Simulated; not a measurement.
# Zr3Cd: the cost of one run

Computed with an electronic-structure code (DFT PBE, scalar-relativistic, plane waves, PAW, unless a step's input says otherwise).

## Step 1: Starting point

It takes space group I4/mmm (No. 139, tetragonal). The conventional cell has a = 4.383 Å, b = 4.383 Å, c = 9.229 Å, α = 90.00°, β = 90.00°, γ = 90.00°. Zr (site symmetry -4m2) has 8 Zr at 3.10 to 3.18 Å and 4 Cd at 3.18 Å as nearest neighbours. Around Zr (site symmetry 4/mmm) lie 4 Cd at 3.10 Å and 8 Zr at 3.18 Å. Around Cd (site symmetry 4/mmm) lie 12 Zr at 3.10 to 3.18 Å.

Coordinates:

```cif
data_structure
_symmetry_space_group_name_H-M 'P 1'
_symmetry_Int_Tables_number 1
_cell_length_a 5.5584
_cell_length_b 5.5584
_cell_length_c 5.5584
_cell_angle_alpha 133.564
_cell_angle_beta 133.564
_cell_angle_gamma 67.770
_cell_volume 88.63
loop_
_atom_site_label
_atom_site_type_symbol
_atom_site_fract_x
_atom_site_fract_y
_atom_site_fract_z
_atom_site_occupancy
Zr1 Zr 0.75000 0.25000 0.50000 1
Zr2 Zr 0.25000 0.75000 0.50000 1
Zr3 Zr 0.50000 0.50000 0.00000 1
Cd1 Cd 0.00000 0.00000 0.00000 1
```

The structure comes from the Materials Project (structure only).

## Step 2: A change within the space group

What differs from the listed cell: strain xx, yy, zz, yz, xz, xy = +2.9, +2.9, -6.1, +0.0, +0.0, +0.0 %.

input.yaml

```yaml
crystal:
  lattice:
    - [-2.2548949576, 2.2548949576, 4.3330057561]
    - [2.2548949576, -2.2548949576, 4.3330057561]
    - [2.2548949576, 2.2548949576, -4.3330057561]
  atoms:
    - { symbol: Zr, position: [0.75, 0.25, 0.5] }
    - { symbol: Zr, position: [0.25, 0.75, 0.5] }
    - { symbol: Zr, position: [0.5, 0.5, 0.0] }
    - { symbol: Cd, position: [0.0, 0.0, 0.0] }
basis:
  ecutwfc: 420
kpoints:
  mp_grid: { grid: [14, 14, 14] }
hamiltonian:
  xc: pbe
scf:
  occupations: { method: gaussian, width: 0.1 }
output:
  forces: true
  stress: true
  eigenvalues: true
  write_density: true
  write_potential: true
  elf: true
  volumetric_format: npy
```

Run with:

```
> dft run input.yaml --threads 1 --pin off --max-ram 1331MiB --backend cpu --events-out ev --progress --plain --runs-dir out
```

**Question.** How long does this run take on 1 thread of an Arm CPU, shared host, and how much memory does it need?

About 59 s, with a peak of 0.7 GiB.
